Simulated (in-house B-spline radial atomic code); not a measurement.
# Re⁶⁺: density, ELF and screening along the radius

Aim: the shell structure of Re⁶⁺ in the radial density, the electron localisation function and the screened nuclear charge, under several settings.

Program: in-house B-spline radial atomic code version 1. Level of theory: several methods, spin-polarised, as named in each step; spherical all-electron atom at the radial basis limit. These are calculated values, not measurements, unless marked.

## Step 1: Starting point

- element: rhenium (Z = 75)
- charge: +6
- electrons: 69
- configuration: [Xe] 4f14 5d1
- nucleus: point (non-relativistic runs) or finite (X2C runs)

The outer shells:

[Xe] 4f14 5d1
```
[Xe] core
4f [↑↓][↑↓][↑↓][↑↓][↑↓][↑↓][↑↓]
5d [↑ ][  ][  ][  ][  ]
```

Where spins are not typed, each open shell is filled with up spins first.

## Step 2: LDA (VWN5), non-rel.

The run's settings:

```ini
Z = 75
electrons = 69.0
configuration = [Xe] 4f14 5d1
hamiltonian = nr
method = lda,vwn
spin_polarised = True
```

Run with:

```console
python run_scf.py task.json out
```

One command runs all members of the session, one after another, from task.json.

Main fields of the result record, rounded:

```text
{
  "status": "converged",
  "scf [iteration, energy, orbital gradient]": [
    [1, -15763.4008076, 0.772],
    [2, -15762.8618121, 0.741],
    [3, -15772.2272645, 0.114],
    [4, -15772.3587822, 0.0244],
    [5, -15772.3597514, 0.0205],
    [6, -15772.3688603, 0.00557],
    [7, -15772.3692014, 0.000529],
    [8, -15772.3692074, 7.51e-06],
    [9, -15772.3692074, 5.49e-07]
  ],
  "energy [hartree]": {"total": -15772.3692074, "kinetic": 15766.8578425, "nuclear": -37369.3788286, "coulomb": 6133.18757495, "xc": -303.035796191},
  "orbitals [hartree, bohr; first row names the columns]": [
    ["name", "occ", "eps", "<r>", "<r^2>", "<1/r>", "r_max", "density_at_nucleus", "spin_orbit_zeta"],
    ["1s up", 1.0, -2410.5662, 0.020207, 0.00054559, 74.409, 0.013408, 132170.0, "-"],
    ["1s down", 1.0, -2410.5661, 0.020207, 0.00054559, 74.409, 0.013408, 132170.0, "-"],
    ["2s up", 1.0, -399.99453, 0.085308, 0.0085286, 17.465, 0.073012, 14536.0, "-"],
    ["2s down", 1.0, -399.99144, 0.085308, 0.0085286, 17.465, 0.073012, 14536.0, "-"],
    ["2p up", 3.0, -383.89073, 0.072126, 0.0063001, 17.504, 0.056645, "-", 28.708],
    ["2p down", 3.0, -383.88825, 0.072126, 0.0063001, 17.504, 0.056644, "-", 28.709],
    ["3s up", 1.0, -94.031506, 0.21646, 0.053366, 6.7234, 0.20041, 3208.0, "-"],
    ["3s down", 1.0, -94.030017, 0.21646, 0.053365, 6.7234, 0.20041, 3208.1, "-"],
    ["3p up", 3.0, -86.51793, 0.20652, 0.049284, 6.6781, 0.1887, "-", 6.1374],
    ["3p down", 3.0, -86.516441, 0.20652, 0.049284, 6.6782, 0.1887, "-", 6.1374],
    ["3d up", 5.0, -72.465073, 0.1809, 0.038237, 6.6048, 0.1486, "-", 0.97465],
    ["3d down", 5.0, -72.46292, 0.1809, 0.038237, 6.6048, 0.14861, "-", 0.97464],
    ["4s up", 1.0, -21.327148, 0.48157, 0.2614, 2.9085, 0.45002, 778.61, "-"],
    ["4s down", 1.0, -21.324256, 0.48155, 0.26137, 2.9085, 0.45002, 778.6, "-"],
    ["4p up", 3.0, -18.16823, 0.48788, 0.27037, 2.8183, 0.45036, "-", 1.4067],
    ["4p down", 3.0, -18.165145, 0.48784, 0.27032, 2.8184, 0.45037, "-", 1.4067],
    ["4d up", 5.0, -12.38932, 0.50231, 0.29184, 2.6248, 0.44569, "-", 0.19208],
    ["4d down", 5.0, -12.385583, 0.50221, 0.29169, 2.6251, 0.4457, "-", 0.19211],
    ["5s up", 1.0, -5.3415796, 1.1063, 1.3673, 1.1928, 1.0164, 147.37, "-"],
    ["5s down", 1.0, -5.3146582, 1.1046, 1.3633, 1.1952, 1.015, 148.16, "-"],
    ["5p up", 3.0, -4.3634555, 1.1944, 1.6, 1.0945, 1.082, "-", 0.23446],
    ["5p down", 3.0, -4.3340849, 1.1925, 1.5954, 1.0969, 1.0802, "-", 0.23587],
    ["4f up", 7.0, -4.7899416, 0.55946, 0.38385, 2.2206, 0.40917, "-", 0.028087],
    ["4f down", 7.0, -4.784087, 0.55859, 0.38237, 2.2227, 0.40911, "-", 0.028138],
    ["5d up", 1.0, -2.8036029, 1.4578, 2.4036, 0.87903, 1.2824, "-", 0.022383]
  ],
  "sum_r [bohr^k]": {"-1": 498.2584, "1": 31.69337, "2": 25.98718},
  "density_at_nucleus [bohr^-3]": 301687.0,
  "spin_density_at_nucleus [bohr^-3]": -0.90215,
  "mass_velocity [hartree]": -2670.141,
  "darwin [hartree]": 1892.642,
  "radius_at_0.001 [bohr]": 2.755,
  "radius_enclosing_fraction [bohr]": {"0.5": 0.3602, "0.9": 1.032, "0.99": 1.832},
  "slater [hartree]": {
    "F0(5p up,5p up)": 0.75249,
    "F2(5p up,5p up)": 0.40967,
    "F0(5p up,5p down)": 0.75308,
    "F2(5p up,5p down)": 0.4099,
    "F0(5p up,5d up)": 0.67299,
    "F2(5p up,5d up)": 0.35169,
    "G1(5p up,5d up)": 0.43562,
    "G3(5p up,5d up)": 0.27316,
    "F0(5p down,5p down)": 0.75367,
    "F2(5p down,5p down)": 0.41013,
    "F0(5p down,5d up)": 0.67336,
    "F2(5p down,5d up)": 0.35161,
    "F0(5d up,5d up)": 0.61723,
    "F2(5d up,5d up)": 0.33156,
    "F4(5d up,5d up)": 0.22398
  }
}
```

Run time: 0.61 s. Hardware: 1 thread, shared host.

radius_at_0.001 is where the density falls to 0.001 electrons per bohr³.

The record's radial tables, every 2nd point:

| r (bohr) | 4πr²n (1/bohr) | ELF | screened charge r·V (e) | reduced gradient s | 4πr²(n↑−n↓) |
| --- | --- | --- | --- | --- | --- |
| 0.00331 | 25.29 | 0.9986 | 73.37 | 0.4251 | -0.00008 |
| 0.00503 | 45.19 | 0.9972 | 72.55 | 0.4611 | -0.0001361 |
| 0.00765 | 70.91 | 0.9919 | 71.35 | 0.5185 | -0.0002179 |
| 0.0116 | 92.04 | 0.9627 | 69.67 | 0.6045 | -0.0003043 |
| 0.0177 | 94.80 | 0.7546 | 67.30 | 0.6898 | -0.0003552 |
| 0.0269 | 87.89 | 0.3500 | 64.08 | 0.5531 | 0.0001617 |
| 0.0410 | 108.3 | 0.5036 | 59.69 | 0.2758 | 0.005749 |
| 0.0623 | 133.6 | 0.7170 | 54.05 | 0.3728 | 0.03229 |
| 0.0948 | 111.4 | 0.4096 | 47.18 | 0.4194 | 0.08376 |
| 0.144 | 120.1 | 0.5820 | 39.15 | 0.2317 | 0.06419 |
| 0.219 | 95.76 | 0.5752 | 30.59 | 0.4848 | -0.009375 |
| 0.334 | 69.59 | 0.3972 | 21.99 | 0.1735 | 0.1572 |
| 0.508 | 68.41 | 0.7105 | 14.29 | 0.3969 | 0.06006 |
| 0.772 | 25.19 | 0.3196 | 9.553 | 0.6122 | 0.1644 |
| 1.18 | 12.14 | 0.6322 | 6.961 | 0.6221 | 0.8752 |
| 1.79 | 2.644 | 0.4381 | 6.100 | 1.686 | 0.5429 |
| 2.72 | 0.1080 | 0.01082 | 6.003 | 6.678 | 0.05662 |
| 4.14 | 0.0006034 | 0.00002 | 6.000 | 47.97 | 0.0005379 |

## Step 3: PBE, non-rel.

The run's settings:

```ini
Z = 75
electrons = 69.0
configuration = [Xe] 4f14 5d1
hamiltonian = nr
method = pbe,pbe
spin_polarised = True
```

Result record:

```text
{
  "status": "converged",
  "iterations": 9,
  "energy [hartree]": {"total": -15780.2784582, "kinetic": 15776.3919411, "nuclear": -37379.5267592, "coulomb": 6133.86945112, "xc": -311.013091252},
  "orbitals [hartree, bohr; first row names the columns]": [
    ["name", "occ", "eps", "<r>"],
    ["1s up", 1.0, -2412.3442, 0.020196],
    ["1s down", 1.0, -2412.3442, 0.020196],
    ["2s up", 1.0, -400.21928, 0.085268],
    ["2s down", 1.0, -400.21603, 0.085268],
    ["2p up", 3.0, -383.98426, 0.072111],
    ["2p down", 3.0, -383.98182, 0.072111],
    ["3s up", 1.0, -94.081802, 0.21628],
    ["3s down", 1.0, -94.08075, 0.21628],
    ["3p up", 3.0, -86.531837, 0.20641],
    ["3p down", 3.0, -86.530726, 0.20641],
    ["3d up", 5.0, -72.459118, 0.18084],
    ["3d down", 5.0, -72.457058, 0.18085],
    ["4s up", 1.0, -21.362969, 0.48107],
    ["4s down", 1.0, -21.360589, 0.48107],
    ["4p up", 3.0, -18.186726, 0.48751],
    ["4p down", 3.0, -18.184177, 0.48749],
    ["4d up", 5.0, -12.388734, 0.50208],
    ["4d down", 5.0, -12.385542, 0.502],
    ["5s up", 1.0, -5.3328419, 1.1069],
    ["5s down", 1.0, -5.3017252, 1.1048],
    ["5p up", 3.0, -4.3536531, 1.1949],
    ["5p down", 3.0, -4.3193859, 1.1929],
    ["4f up", 7.0, -4.7739507, 0.55952],
    ["4f down", 7.0, -4.7684522, 0.55852],
    ["5d up", 1.0, -2.793706, 1.46]
  ],
  "sum_r [bohr^k]": {"-1": 498.3937, "1": 31.69207, "2": 25.99181}
}
```

It took 0.29 s on 1 thread, shared host.

Fields along the radius, from the same record (one point in 4):

| r (bohr) | 4πr²n (1/bohr) | ELF | screened charge r·V (e) | reduced gradient s | 4πr²(n↑−n↓) |
| --- | --- | --- | --- | --- | --- |
| 0.00331 | 25.33 | 0.9986 | 73.37 | 0.4251 | -0.00009 |
| 0.00765 | 70.99 | 0.9919 | 71.35 | 0.5187 | -0.0002684 |
| 0.0177 | 94.81 | 0.7544 | 67.30 | 0.6902 | -0.0004429 |
| 0.0410 | 108.4 | 0.5038 | 59.69 | 0.2754 | 0.005383 |
| 0.0949 | 111.3 | 0.4084 | 47.16 | 0.4192 | 0.08342 |
| 0.220 | 95.05 | 0.5692 | 30.49 | 0.4881 | -0.009976 |
| 0.508 | 68.55 | 0.7110 | 14.29 | 0.3971 | 0.05728 |
| 1.18 | 12.16 | 0.6339 | 6.961 | 0.6200 | 0.8823 |
| 2.72 | 0.1105 | 0.01098 | 6.003 | 6.552 | 0.05822 |

## Step 4: Hartree-Fock, non-rel.

The run's settings:

```ini
Z = 75
electrons = 69.0
configuration = [Xe] 4f14 5d1
hamiltonian = nr
method = hf
spin_polarised = True
```

Result record:

```text
{
  "status": "converged",
  "iterations": 10,
  "energy [hartree]": {"total": -15776.8312202, "kinetic": 15776.831086, "nuclear": -37383.0375214, "coulomb": 6136.82087192, "exact_exchange": -307.445656724},
  "orbitals [hartree, bohr; first row names the columns]": [
    ["name", "occ", "eps", "<r>"],
    ["1s up", 1.0, -2432.6684, 0.020195],
    ["1s down", 1.0, -2432.6685, 0.020195],
    ["2s up", 1.0, -408.74711, 0.085211],
    ["2s down", 1.0, -408.74095, 0.085211],
    ["2p up", 3.0, -391.5749, 0.072153],
    ["2p down", 3.0, -391.5688, 0.072153],
    ["3s up", 1.0, -98.172669, 0.21574],
    ["3s down", 1.0, -98.170802, 0.21573],
    ["3p up", 3.0, -90.157516, 0.20617],
    ["3p down", 3.0, -90.155663, 0.20616],
    ["3d up", 5.0, -75.407757, 0.18094],
    ["3d down", 5.0, -75.402963, 0.18095],
    ["4s up", 1.0, -23.419094, 0.47943],
    ["4s down", 1.0, -23.413578, 0.47943],
    ["4p up", 3.0, -19.988661, 0.48638],
    ["4p down", 3.0, -19.982106, 0.48638],
    ["4d up", 5.0, -13.74736, 0.50209],
    ["4d down", 5.0, -13.736555, 0.50209],
    ["5s up", 1.0, -5.8956288, 1.1167],
    ["5s down", 1.0, -5.8325241, 1.114],
    ["5p up", 3.0, -4.7150093, 1.2035],
    ["5p down", 3.0, -4.6336953, 1.2011],
    ["4f up", 7.0, -5.4951318, 0.55363],
    ["4f down", 7.0, -5.4879184, 0.55225],
    ["5d up", 1.0, -3.0431968, 1.4669]
  ],
  "sum_r [bohr^k]": {"-1": 498.4405, "1": 31.67216, "2": 25.99603}
}
```

Wall time 0.52 s (1 thread, shared host).

The record's radial tables, every 4th point:

| r (bohr) | 4πr²n (1/bohr) | ELF | screened charge r·V (e) | reduced gradient s | 4πr²(n↑−n↓) |
| --- | --- | --- | --- | --- | --- |
| 0.00331 | 25.33 | 0.9986 | 73.37 | 0.4249 | -0.0001117 |
| 0.00767 | 71.17 | 0.9919 | 71.34 | 0.5189 | -0.0003145 |
| 0.0177 | 94.82 | 0.7547 | 67.29 | 0.6906 | -0.0004785 |
| 0.0411 | 108.6 | 0.5061 | 59.66 | 0.2745 | 0.005292 |
| 0.0952 | 111.0 | 0.4051 | 47.10 | 0.4183 | 0.08319 |
| 0.220 | 95.04 | 0.5706 | 30.48 | 0.4898 | -0.01651 |
| 0.510 | 68.74 | 0.7120 | 14.19 | 0.3986 | 0.04694 |
| 1.18 | 11.99 | 0.6367 | 6.972 | 0.6140 | 0.8791 |
| 2.74 | 0.1040 | 0.01037 | 6.002 | 6.776 | 0.05536 |

## Step 5: M06-L, non-rel.

The settings differ from step 4 so:

```diff
@@ -4,3 +4,3 @@
 hamiltonian = nr
-method = hf
+method = m06l
 spin_polarised = True
```

Result record:

```text
{
  "status": "converged",
  "iterations": 9,
  "energy [hartree]": {"total": -15780.619757, "kinetic": 15776.5644816, "nuclear": -37381.3982295, "coulomb": 6135.68975225, "xc": -311.475761321},
  "orbitals [hartree, bohr; first row names the columns]": [
    ["name", "occ", "eps", "<r>"],
    ["1s up", 1.0, -2414.9851, 0.020197],
    ["1s down", 1.0, -2414.9851, 0.020197],
    ["2s up", 1.0, -401.78176, 0.085225],
    ["2s down", 1.0, -401.77681, 0.085225],
    ["2p up", 3.0, -385.14497, 0.072133],
    ["2p down", 3.0, -385.14145, 0.072133],
    ["3s up", 1.0, -94.867277, 0.21583],
    ["3s down", 1.0, -94.866574, 0.21583],
    ["3p up", 3.0, -87.132855, 0.20623],
    ["3p down", 3.0, -87.131765, 0.20623],
    ["3d up", 5.0, -72.834003, 0.18094],
    ["3d down", 5.0, -72.831014, 0.18094],
    ["4s up", 1.0, -21.799205, 0.47966],
    ["4s down", 1.0, -21.797459, 0.47972],
    ["4p up", 3.0, -18.511708, 0.48665],
    ["4p down", 3.0, -18.509717, 0.4867],
    ["4d up", 5.0, -12.560164, 0.5018],
    ["4d down", 5.0, -12.557318, 0.50179],
    ["5s up", 1.0, -5.3682022, 1.1079],
    ["5s down", 1.0, -5.3279116, 1.1055],
    ["5p up", 3.0, -4.3632921, 1.1951],
    ["5p down", 3.0, -4.3202043, 1.1942],
    ["4f up", 7.0, -4.8022211, 0.55821],
    ["4f down", 7.0, -4.7966296, 0.55719],
    ["5d up", 1.0, -2.7631297, 1.4504]
  ],
  "sum_r [bohr^k]": {"-1": 498.4186, "1": 31.65904, "2": 25.90497}
}
```

It took 0.5 s on 1 thread, shared host.

Meta-GGA runs start from a PBE run whose iterations are not counted.

The record's radial tables, every 4th point:

| r (bohr) | 4πr²n (1/bohr) | ELF | screened charge r·V (e) | reduced gradient s | 4πr²(n↑−n↓) |
| --- | --- | --- | --- | --- | --- |
| 0.00330 | 25.22 | 0.9986 | 73.37 | 0.4241 | -0.0001097 |
| 0.00764 | 70.93 | 0.9920 | 71.36 | 0.5187 | -0.0003023 |
| 0.0177 | 94.83 | 0.7547 | 67.29 | 0.6908 | -0.0003646 |
| 0.0409 | 108.1 | 0.5015 | 59.72 | 0.2750 | 0.005719 |
| 0.0945 | 111.3 | 0.4098 | 47.23 | 0.4232 | 0.08431 |
| 0.219 | 95.82 | 0.5769 | 30.58 | 0.4884 | -0.01021 |
| 0.506 | 69.39 | 0.7140 | 14.32 | 0.3915 | 0.06061 |
| 1.17 | 12.31 | 0.6296 | 6.992 | 0.6126 | 0.9086 |
| 2.71 | 0.09728 | 0.008367 | 6.003 | 7.004 | 0.04879 |

## Step 6: LDA (VWN5), X2C

The run's settings:

```ini
Z = 75
electrons = 69.0
configuration = [Xe] 4f14 5d1
hamiltonian = x2c
method = lda,vwn
spin_polarised = True
nucleus = fermi
rms_radius = 5.3698
mass_number = 187
atomic_mass = 186.955752217
speed_of_light = 137.035999084
```

Result record:

```text
{
  "status": "converged",
  "iterations": 9,
  "energy [hartree]": {"total": -16675.222427, "kinetic": 18859.6673834, "nuclear": -41545.3541575, "coulomb": 6333.81583786, "xc": -323.351490835},
  "orbitals [hartree, bohr; first row names the columns]": [
    ["name", "occ", "eps", "<r>"],
    ["1s up", 1.0, -2624.7514, 0.017242],
    ["1s down", 1.0, -2624.7514, 0.017242],
    ["2s up", 1.0, -457.49761, 0.075467],
    ["2s down", 1.0, -457.49478, 0.075466],
    ["2p up", 3.0, -401.31995, 0.067782],
    ["2p down", 3.0, -401.31761, 0.067782],
    ["3s up", 1.0, -108.13541, 0.19713],
    ["3s down", 1.0, -108.13413, 0.19713],
    ["3p up", 3.0, -91.471941, 0.19721],
    ["3p down", 3.0, -91.470577, 0.19721],
    ["3d up", 5.0, -71.84436, 0.17924],
    ["3d down", 5.0, -71.8423, 0.17924],
    ["4s up", 1.0, -24.814998, 0.44093],
    ["4s down", 1.0, -24.812207, 0.44092],
    ["4p up", 3.0, -19.313748, 0.46799],
    ["4p down", 3.0, -19.310919, 0.46797],
    ["4d up", 5.0, -12.230924, 0.50031],
    ["4d down", 5.0, -12.22746, 0.50021],
    ["5s up", 1.0, -5.9480426, 1.0186],
    ["5s down", 1.0, -5.9248711, 1.0168],
    ["5p up", 3.0, -4.5050574, 1.1566],
    ["5p down", 3.0, -4.4764716, 1.1543],
    ["4f up", 7.0, -4.4342504, 0.57539],
    ["4f down", 7.0, -4.4282346, 0.57429],
    ["5d up", 1.0, -2.7505245, 1.4736]
  ],
  "sum_r [bohr^k]": {"-1": 573.4218, "1": 31.14385, "2": 25.10131}
}
```

It took 0.4 s on 1 thread, shared host.

Fields along the radius, from the same record (one point in 4):

| r (bohr) | 4πr²n (1/bohr) | ELF | screened charge r·V (e) | reduced gradient s | 4πr²(n↑−n↓) |
| --- | --- | --- | --- | --- | --- |
| 0.00331 | 54.06 | 0.9987 | 73.17 | 0.6782 | -0.0002030 |
| 0.00768 | 99.19 | 0.9862 | 71.01 | 0.6649 | -0.0003683 |
| 0.0178 | 95.49 | 0.5591 | 66.83 | 0.7340 | -0.0005417 |
| 0.0412 | 123.7 | 0.6282 | 59.08 | 0.2846 | 0.006531 |
| 0.0954 | 106.4 | 0.3455 | 46.60 | 0.3822 | 0.08401 |
| 0.221 | 89.28 | 0.5037 | 30.11 | 0.5199 | -0.008770 |
| 0.512 | 65.47 | 0.6788 | 14.03 | 0.4194 | 0.04804 |
| 1.19 | 11.75 | 0.6179 | 6.836 | 0.6937 | 0.8660 |
| 2.75 | 0.08949 | 0.007360 | 6.002 | 6.916 | 0.05665 |

## Step 7: Results

| run | total energy (hartree) | highest level (eV) | radius holding 50 / 90 / 99 % (bohr) | radius at n = 0.001 (bohr) | ELF minima on the full grid (bohr) |
| --- | --- | --- | --- | --- | --- |
| LDA (VWN5), non-rel. | -15772.3692 | -76.290 | 0.360 / 1.03 / 1.83 | 2.75 | 0.027, 0.12, 0.27, 0.77 |
| PBE, non-rel. | -15780.2785 | -76.021 | 0.360 / 1.03 / 1.83 | 2.76 | 0.027, 0.12, 0.27, 0.77 |
| Hartree-Fock, non-rel. | -15776.8312 | -82.810 | 0.361 / 1.03 / 1.84 | 2.76 | 0.027, 0.12, 0.27, 0.78 |
| M06-L, non-rel. | -15780.6198 | -75.189 | 0.361 / 1.03 / 1.83 | 2.72 | 0.033, 0.12, 0.27, 0.77 |
| LDA (VWN5), X2C | -16675.2224 | -74.846 | 0.355 / 1.01 / 1.79 | 2.74 | 0.027, 0.095, 0.27, 0.78 |

In the first run ELF has 4 minima on the grid, which mark the borders between shells. On the record's full grid the screened charge (r times the electrostatic potential) falls from 74.9 near the nucleus to 6.00 at 5.1 bohr; far out it tends to the net charge, 6. The radius that holds 99 % of the electrons runs from 1.79 bohr (LDA (VWN5), X2C) to 1.84 bohr (Hartree-Fock, non-rel.). The grid is coarse (about 23 % a step), so the places of minima are rough. For X2C runs ELF uses the non-relativistic kinetic energy density, and the fields carry no picture-change correction.

Members of this set that are not shown: 3 used exact exchange with fractional occupations of an open shell, which is unsound here.
